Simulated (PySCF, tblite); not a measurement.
# C4H11GeNSi: geometry, infrared bands and NMR shifts

What infrared bands and NMR shifts should C4H11GeNSi (`C#C[SiH2][Ge@H]([CH3])[NH]C`) show?

The runs use tblite 0.8.0 and PySCF 2.14.0, with density-fitted response routines of our own; the level of theory stands in each step. All values are computed, except where a source is named. Atoms count from 0, in the outputs and in this text.

### Step 1. Starting geometry

18 atoms, charge 0, multiplicity 1; geometry from: force field or distance geometry start.

Bonds of the start (Å): C0–C1 1.21, C1–Si2 1.82, Si2–Ge3 2.33, Ge3–C4 1.95, Ge3–N5 1.88, N5–C6 1.44, C0–H7 1.08, Si2–H8 1.46, Si2–H9 1.46, Ge3–H10 1.55, C4–H11 1.10, C4–H12 1.10, C4–H13 1.12, N5–H14 1.02, C6–H15 1.12, C6–H16 1.11, C6–H17 1.13.

### Step 2. Relaxing the molecule with GFN2-xTB

Job settings and geometry (Å):

```
{"job": {"kind": "relax", "xc": "GFN2-xTB", "basis": "xTB"}, "charge": 0, "multiplicity": 1}
C      3.571600     1.262600     0.558500
C      2.817500     0.554200    -0.064300
Si     1.697700    -0.565700    -0.963500
Ge    -0.474200     0.113300    -0.471600
C     -0.403400     1.812000     0.475400
N     -1.221900    -1.103500     0.755100
C     -2.491200    -1.509400     0.213700
H      4.222600     1.915700     1.121100
H      1.913500    -0.419400    -2.403400
H      1.892800    -1.953700    -0.551200
H     -1.375600     0.165000    -1.727600
H     -1.440700     2.154100     0.632600
H      0.180900     2.503900    -0.152000
H      0.063400     1.693800     1.482100
H     -0.555400    -1.858900     0.931800
H     -3.058700    -2.166400     0.925700
H     -3.048500    -0.571400    -0.001400
H     -2.299200    -2.020100    -0.772600
```

Run with:

```bash
$ OMP_NUM_THREADS=1 python probes_run.py task.json out
```

One launch serves the whole session: the jobs run in the order shown.

Standard output:

```text
step      E/eV     max force
  0    -561.77176    1.150
  1    -561.88363    0.775
  2    -561.91657    3.041
  3    -561.97170    1.256
  4    -562.00492    0.694
  5    -562.04802    0.579
  6    -562.07232    0.690
  7    -562.10707    0.568
  8    -562.12904    0.326
  9    -562.14499    0.259
 10    -562.15490    0.230
 11    -562.16373    0.225
 12    -562.17176    0.209
 13    -562.17889    0.275
 14    -562.18495    0.251
 15    -562.18963    0.156
 16    -562.19254    0.107
 17    -562.19446    0.124
 18    -562.19626    0.134
 19    -562.19818    0.111
 20    -562.20007    0.105
 21    -562.20171    0.103
 22    -562.20315    0.126
 23    -562.20452    0.120
 24    -562.20565    0.085
 25    -562.20648    0.075
 26    -562.20711    0.068
 27    -562.20767    0.068
 28    -562.20820    0.079
 29    -562.20875    0.085
 30    -562.20936    0.092
 31    -562.21012    0.103
 32    -562.21101    0.110
 33    -562.21190    0.104
 34    -562.21277    0.089
 35    -562.21376    0.100
 36    -562.21495    0.104
 37    -562.21616    0.117
 38    -562.21719    0.101
 39    -562.21806    0.066
 40    -562.21892    0.079
 41    -562.21978    0.076
 42    -562.22051    0.078
 43    -562.22111    0.078
 44    -562.22179    0.087
 45    -562.22276    0.095
 46    -562.22392    0.101
 47    -562.22488    0.085
 48    -562.22548    0.060
 49    -562.22592    0.062
 50    -562.22642    0.092
 51    -562.22710    0.085
 52    -562.22823    0.062
 53    -562.22852    0.044
 54    -562.22897    0.041
 55    -562.22933    0.045
 56    -562.22979    0.052
 57    -562.23015    0.046
 58    -562.23044    0.051
 59    -562.23071    0.046
 60    -562.23108    0.060
 61    -562.23160    0.077
 62    -562.23222    0.070
 63    -562.23278    0.057
 64    -562.23315    0.075
 65    -562.23353    0.088
 66    -562.23398    0.090
 67    -562.23493    0.057
 68    -562.23521    0.049
 69    -562.23556    0.038
 70    -562.23587    0.043
 71    -562.23620    0.051
 72    -562.23646    0.037
 73    -562.23663    0.051
 74    -562.23685    0.040
 75    -562.23714    0.045
 76    -562.23744    0.051
 77    -562.23797    0.052
 78    -562.23848    0.054
 79    -562.23876    0.158
 80    -562.24011    0.095
 81    -562.24235    0.153
 82    -562.22841    0.858
 83    -562.24720    0.181
 84    -562.25073    0.138
 85    -562.25008    0.584
 86    -562.25864    0.108
 87    -562.26173    0.101
 88    -562.26490    0.246
 89    -562.26824    0.114
 90    -562.27019    0.108
 91    -562.27526    0.132
 92    -562.27675    0.065
 93    -562.27784    0.059
 94    -562.27840    0.093
 95    -562.27902    0.101
 96    -562.27975    0.079
 97    -562.28076    0.074
 98    -562.28169    0.066
 99    -562.28241    0.063
100    -562.28287    0.051
101    -562.28327    0.043
102    -562.28387    0.055
103    -562.28481    0.087
104    -562.28626    0.131
105    -562.28797    0.128
106    -562.28942    0.090
107    -562.29037    0.128
108    -562.29098    0.231
109    -562.29182    0.078
110    -562.29286    0.152
111    -562.29391    0.171
112    -562.29479    0.070
113    -562.29579    0.108
114    -562.29670    0.160
115    -562.29811    0.144
116    -562.29899    0.062
117    -562.29946    0.074
118    -562.29976    0.082
119    -562.30003    0.055
120    -562.30045    0.044
121    -562.30084    0.068
122    -562.30163    0.100
123    -562.30235    0.092
124    -562.30285    0.039
125    -562.30315    0.038
126    -562.30342    0.057
127    -562.30379    0.054
128    -562.30428    0.049
129    -562.30465    0.049
130    -562.30503    0.050
131    -562.30539    0.057
132    -562.30567    0.033
133    -562.30585    0.026
134    -562.30595    0.034
135    -562.30603    0.024
136    -562.30608    0.019
137    -562.30611    0.015
138    -562.30614    0.016
139    -562.30618    0.017
140    -562.30625    0.023
141    -562.30634    0.022
142    -562.30645    0.020
143    -562.30655    0.020
144    -562.30664    0.021
145    -562.30673    0.023
146    -562.30683    0.024
147    -562.30693    0.021
148    -562.30702    0.017
149    -562.30707    0.017
150    -562.30712    0.017
151    -562.30717    0.020
152    -562.30724    0.018
153    -562.30731    0.019
154    -562.30736    0.014
155    -562.30740    0.013
156    -562.30742    0.010
```

Step by step: (not every step is listed)

```csv
step,energy from step 0 (eV),largest force (eV/Å)
0,0.0000,1.1497
1,-0.1119,0.7755
2,-0.1448,3.0412
3,-0.1999,1.2562
4,-0.2332,0.6939
5,-0.2763,0.5793
6,-0.3006,0.6897
7,-0.3353,0.5683
8,-0.3573,0.3257
22,-0.4314,0.1260
36,-0.4432,0.1038
50,-0.4547,0.0915
64,-0.4614,0.0754
78,-0.4667,0.0541
92,-0.5050,0.0651
106,-0.5177,0.0899
120,-0.5287,0.0439
134,-0.5342,0.0337
148,-0.5353,0.0167
151,-0.5354,0.0197
152,-0.5355,0.0180
153,-0.5356,0.0194
154,-0.5356,0.0137
155,-0.5356,0.0125
156,-0.5357,0.0098
```

Close pairs (by a distance rule), those that changed most:

```csv
bond,before (Å),after (Å),change (Å)
Ge3–C4,1.946,1.999,+0.053
Ge3–N5,1.883,1.839,-0.044
C6–H17,1.127,1.093,-0.034
C1–Si2,1.821,1.852,+0.031
C4–H13,1.116,1.088,-0.028
C0–H7,1.080,1.053,-0.027
Si2–Ge3,2.328,2.354,+0.025
C6–H15,1.123,1.097,-0.025
```

The final coordinates are the input of the step that follows.

### Step 3. Infrared spectrum with GFN2-xTB

Job settings and geometry (Å):

```
{"job": {"kind": "ir", "xc": "GFN2-xTB", "basis": "xTB"}, "charge": 0, "multiplicity": 1}
C      3.734412     1.302007     0.577670
C      3.033900     0.566396    -0.067067
Si     1.906309    -0.534576    -1.039677
Ge    -0.321398     0.095993    -0.616363
C     -0.599766     1.646370     0.613942
N     -1.188127    -1.419715    -0.039420
C     -2.611114    -1.404382     0.236066
H      4.353838     1.941917     1.139494
H      2.276329    -0.380880    -2.451257
H      2.186254    -1.909609    -0.605693
H     -1.146260     0.420216    -1.861585
H     -1.653967     1.771905     0.848949
H     -0.241902     2.565666     0.160730
H     -0.056931     1.499507     1.545133
H     -0.703222    -1.948963     0.673764
H     -2.868709    -0.936304     1.194669
H     -3.105330    -0.844859    -0.557648
H     -3.003077    -2.424370     0.236636
```

Standard output:

```text
mode    cm-1     km/mol
  1       9.1      0.18
  2      54.9      0.68
  3      78.5      1.26
  4      93.3      0.46
  5     110.2      0.19
  6     120.9      1.40
  7     149.6      3.81
  8     206.9      0.92
  9     208.9      8.84
 10     247.5      0.12
 11     270.5     29.09
 12     360.0      5.53
 13     414.2     42.89
 14     491.8    100.06
 15     544.1     86.68
 16     556.0     27.00
 17     593.2    178.41
 18     616.7     38.95
 19     637.3     96.73
 20     674.8     13.33
 21     686.1     36.64
 22     693.4    308.34
 23     702.1    154.33
 24     748.4    138.38
 25     775.6    216.65
 26     815.8     66.14
 27    1050.6     52.72
 28    1096.8     45.48
 29    1116.4     30.30
 30    1318.8      2.49
 31    1340.7     27.43
 32    1421.1      7.85
 33    1467.1      0.60
 34    1471.7      0.04
 35    1491.8      4.10
 36    1506.0      3.06
 37    1807.8    561.31
 38    2197.8    111.18
 39    2200.3    276.20
 40    2213.9    264.12
 41    2876.5     78.66
 42    2955.7     83.06
 43    2998.4     22.65
 44    3004.8     38.60
 45    3008.6     32.45
 46    3029.8     21.64
 47    3346.1      0.72
 48    3388.5     16.15
```

The strongest bands and the atoms that carry them (share of the mass-weighted mode):

```csv
cm⁻¹,km/mol,atoms
593,178.4,"H10 40 %, H14 23 %, N5 10 %"
693,308.3,"H10 39 %, Si2 11 %"
702,154.3,"Si2 18 %, H10 18 %, H7 14 %, H8 10 %"
748,138.4,"H11 29 %, H12 25 %, C4 13 %, H9 10 %"
776,216.7,"H9 35 %, H8 33 %"
1808,561.3,H10 99 %
2200,276.2,"H9 71 %, C1 12 %"
2214,264.1,H8 92 %
```

### Step 4. NMR shieldings: PBE0/pcSseg-1

The job, as its differences from that of step 3:

```diff
@@ -1,2 +1,2 @@
-{"job": {"kind": "ir", "xc": "GFN2-xTB", "basis": "xTB"}, "charge": 0, "multiplicity": 1}
+{"job": {"kind": "nmr", "xc": "PBE0", "basis": "pcSseg-1"}, "charge": 0, "multiplicity": 1}
 C      3.734412     1.302007     0.577670
```

Method: GIAO PBE0/pcSseg-1 NMR shielding, non-relativistic, gas phase.

Standard output:

```text
coarse grid: 66864 points
cycle   1  E = -2579.2201320251  dE = -2.274e-01  |g| = 9.986e-01  |ddm| = 3.904e+00
cycle   2  E = -2579.1545520823  dE =  6.558e-02  |g| = 1.105e+00  |ddm| = 1.386e+00
cycle   3  E = -2579.3303455224  dE = -1.758e-01  |g| = 1.466e-01  |ddm| = 8.492e-01
cycle   4  E = -2579.3339450594  dE = -3.600e-03  |g| = 6.759e-02  |ddm| = 1.490e-01
cycle   5  E = -2579.3348508582  dE = -9.058e-04  |g| = 1.939e-02  |ddm| = 6.528e-02
cycle   6  E = -2579.3349375135  dE = -8.666e-05  |g| = 7.849e-03  |ddm| = 1.785e-02
cycle   7  E = -2579.3349520482  dE = -1.453e-05  |g| = 1.318e-03  |ddm| = 6.828e-03
cycle   8  E = -2579.3349524962  dE = -4.480e-07  |g| = 3.666e-04  |ddm| = 1.587e-03
final grid: 139880 points
cycle   9  E = -2579.3349581579  dE = -4.447e-08  |g| = 4.588e-04  |ddm| = 2.224e-03
cycle  10  E = -2579.3349580878  dE =  7.018e-08  |g| = 6.984e-04  |ddm| = 9.871e-04
cycle  11  E = -2579.3349582081  dE = -1.203e-07  |g| = 1.644e-04  |ddm| = 5.816e-04
cycle  12  E = -2579.3349582150  dE = -6.934e-09  |g| = 1.405e-05  |ddm| = 1.209e-04
cycle  13  E = -2579.3349582151  dE = -5.048e-11  |g| = 6.269e-06  |ddm| = 2.087e-05
converged SCF energy = -2579.3349582151

GIAO shielding tensors (ppm)
atom      isotropic    diamagn.    paramagn.     s11        s22        s33       span
  0 C       80.350     259.524    -179.174     -3.719     -2.999    247.767    251.486
  1 C      102.739     259.948    -157.208      6.952     11.287    289.978    283.026
  2 Si     443.873     880.179    -436.306    426.531    444.550    460.537     34.007
  3 Ge    1386.508    2759.904   -1373.396   1229.752   1385.941   1543.832    314.081
  4 C      187.637     254.478     -66.841    177.003    192.256    193.652     16.649
  5 N      248.564     326.928     -78.364    214.498    244.250    286.943     72.445
  6 C      149.672     243.102     -93.429    127.333    135.319    186.365     59.032
  7 H       29.740      32.626      -2.886     24.333     24.913     39.974     15.642
  8 H       27.309      26.816       0.493     23.185     25.585     33.156      9.971
  9 H       27.479      27.826      -0.347     23.560     26.284     32.593      9.032
 10 H       26.858      31.301      -4.443     20.685     22.237     37.650     16.965
 11 H       30.821      32.027      -1.206     25.378     29.055     38.030     12.652
 12 H       31.560      31.994      -0.434     26.829     28.254     39.599     12.771
 13 H       31.316      33.660      -2.344     26.703     28.813     38.434     11.731
 14 H       32.433      36.520      -4.087     21.825     32.401     43.073     21.248
 15 H       28.744      29.553      -0.809     23.187     26.934     36.111     12.924
 16 H       29.251      29.440      -0.189     25.048     27.041     35.664     10.616
 17 H       28.599      27.273       1.327     23.149     25.990     36.659     13.509
```

Run time: 92 s. Hardware: 1 thread of Arm Neoverse N1, shared host; peak memory 1 GiB.

The references, computed at this level on geometries of the same kind, shield at (ppm): 1H TMS 31.72, 13C TMS 186.9, 29Si TMS 349.2, 15N NH3 267.7, 73Ge GeMe4 1331. Their shielding less the atom's gives the shift. The references are single molecules in the gas phase, so shifts against H2O, NH3, PH3, H3PO4 or CFCl3 are not on the usual liquid scales and can be off by tens of ppm. Atoms listed in one row are averaged.

```csv
atoms,environment,σ (ppm),δ (ppm)
C0,terminal alkyne carbon,80.3,106.6
C1,alkyne carbon,102.7,84.2
C6,methyl carbon bonded to N,149.7,37.3
C4,methyl carbon bonded to Ge,187.6,-0.7
H10,"hydrogen on a germanium bonded to C, N, Si",26.86,4.86
H8,"hydrogen on a silicon bonded to C, Ge",27.31,4.41
H9,"hydrogen on a silicon bonded to C, Ge",27.48,4.24
"H15, H16, H17",hydrogen on a methyl carbon bonded to N,28.86,2.85
H7,hydrogen on a terminal alkyne carbon,29.74,1.98
"H11, H12, H13",hydrogen on a methyl carbon bonded to Ge,31.23,0.48
H14,"hydrogen on a nitrogen bonded to C, Ge",32.43,-0.72
Si2,"silicon bonded to C, Ge, 2 H",443.9,-94.7
Ge3,"germanium bonded to C, N, Si, H",1387,-56
N5,"nitrogen bonded to C, Ge, H",248.6,19.2
```

The run also stored atomic charges by several schemes (e):

```csv
atoms,Mulliken,IAO,Hirshfeld,ESP fit
C0,-0.20,-0.20,-0.09,-0.45
C1,-0.19,-0.32,-0.16,0.03
Si2,0.61,0.49,0.27,0.01
Ge3,0.32,0.63,0.32,0.56
C4,-0.55,-0.68,-0.21,-0.48
N5,-0.75,-0.63,-0.26,-0.71
C6,-0.10,-0.30,-0.08,-0.09
```

Mayer bond orders: C0–C1 2.55, C1–Si2 0.93, Si2–Ge3 0.89, Ge3–C4 0.95, Ge3–N5 0.89, N5–C6 0.97.

The fields below are evaluated on a grid from the run's orbitals.

Frontier orbitals at PBE0/pcSseg-1, with the share of their density that lies nearest to each atom:

```csv
orbital,energy (eV),lies on
HOMO,-6.35,"N5 61 %; H14, H15 about 8 % each; C4 7 %"
LUMO,-0.27,"Si2 17 %; C0, C1 about 14 % each; Ge3 11 %"
```

ELF in a plane through or near 6 of the atoms.

Values, 10 rows by 14 columns:
```
0.00 0.00 0.00 0.00 0.00 0.00 0.00 0.00 0.00 0.00 0.00 0.00 0.00 0.00
0.00 0.00 0.00 0.00 0.00 0.00 0.00 0.01 0.00 0.00 0.00 0.00 0.00 0.00
0.00 0.00 0.00 0.00 0.00 0.01 0.51 0.24 0.61 0.00 0.00 0.00 0.00 0.00
0.00 0.00 0.56 0.23 0.15 0.01 0.99 0.82 0.40 0.01 0.14 0.00 0.00 0.00
0.00 0.01 0.99 0.81 0.72 0.06 0.14 0.28 0.03 0.71 0.95 0.02 0.00 0.00
0.00 0.00 0.36 0.68 0.35 0.53 0.32 0.27 0.80 0.65 0.65 0.20 0.00 0.00
0.00 0.00 0.18 0.53 0.69 0.36 0.41 0.05 0.81 0.38 1.00 0.97 0.00 0.00
0.00 0.00 0.00 0.01 0.06 1.00 0.99 0.01 0.24 0.07 0.12 0.02 0.00 0.00
0.00 0.00 0.00 0.00 0.03 0.95 0.95 0.01 0.00 0.00 0.00 0.00 0.00 0.00
0.00 0.00 0.00 0.00 0.00 0.00 0.00 0.00 0.00 0.00 0.00 0.00 0.00 0.00
```
The map spans 14.6 Å across and 10.2 Å up, centred on the molecule. Atoms in the plane (x, y in Å): C0 (-3.9, 0.3), N5 (1.6, -0.9), C6 (2.9, -0.3), H9 (-1.4, -2.5), H13 (-0.4, 2.0), H17 (3.6, -1.1).

log10 of the density (e/Å³) in the same plane.

Ten even steps from ' ' (-4.0) to '@' (1.2):
```
                                                        
                          ....                          
                      ..::::::::..                      
                    ..::----==----::..                  
          ......  ..::==++++++++==--::                  
      ..::::::::::::--==**##****++--::....              
    ..::========------++##%%##**++--------::..          
    ::==++******++======**##**++====++++++--::          
    ::==**######**++====++****++==++**##**==--..        
    ::==**##@@%%##**++==++++++******##%%##++--::        
    ..--++**##%%%%##**++++++****######@@##**==::        
    ..--==++**######****++++++##%%%%####%%**++--..      
      ::--==++************++++**%%####**##**++--        
        ::--====++****##**++==++****++++++++==::        
          ..::--==++##%%**==--========------::          
            ..::--++**##**==--::----::......            
              ..::====++==--::..                        
                ..::----::::..                          
                  ..........                            
                                                        
```
The map spans 14.6 Å across and 10.2 Å up, centred on the molecule. Atoms in the plane (x, y in Å): C0 (-3.9, 0.3), N5 (1.6, -0.9), C6 (2.9, -0.3), H9 (-1.4, -2.5), H13 (-0.4, 2.0), H17 (3.6, -1.1).

On the surface of density 0.002 e/bohr³ the electrostatic potential runs from -1.31 V near N5 to 1.47 V near H7.

### Step 5. What came out

```
                                                              quantity                                          value
                             strongest single infrared mode (GFN2-xTB)                          1808 cm⁻¹, 561 km/mol
                                          zero-point energy (GFN2-xTB)                                  81.7 kcal/mol
                                13C shifts against TMS (PBE0/pcSseg-1)                    106.6, 84.2, 37.3, -0.7 ppm
1H shifts against TMS (PBE0/pcSseg-1, means over atoms taken as alike)  4.86, 4.41, 4.24, 2.85, 1.98, 0.48, -0.72 ppm
                               29Si shifts against TMS (PBE0/pcSseg-1)                                      -94.7 ppm
                             73Ge shifts against GeMe4 (PBE0/pcSseg-1)                                        -56 ppm
                                15N shifts against NH3 (PBE0/pcSseg-1)                                       19.2 ppm
                                 surface potential, least and greatest                             -1.31 V and 1.47 V
```

The optimisation took 156 steps and gained 0.536 eV; among the close pairs (by a distance rule), Ge3–C4 changed most, from 1.946 to 1.999 Å. All 48 modes are real, so the xTB geometry is a minimum. The strongest single mode, at 1808 cm⁻¹, moves mainly H10. Unscaled tight-binding wavenumbers are off by several per cent, some by more. Its intensities can rank the bands wrongly. At PBE0/pcSseg-1: The widest tensor belongs to Ge3: span 314 ppm, with a paramagnetic part of -1373 ppm. Spin-orbit coupling is left out, which matters for shieldings and couplings at and beside the heavy atoms.
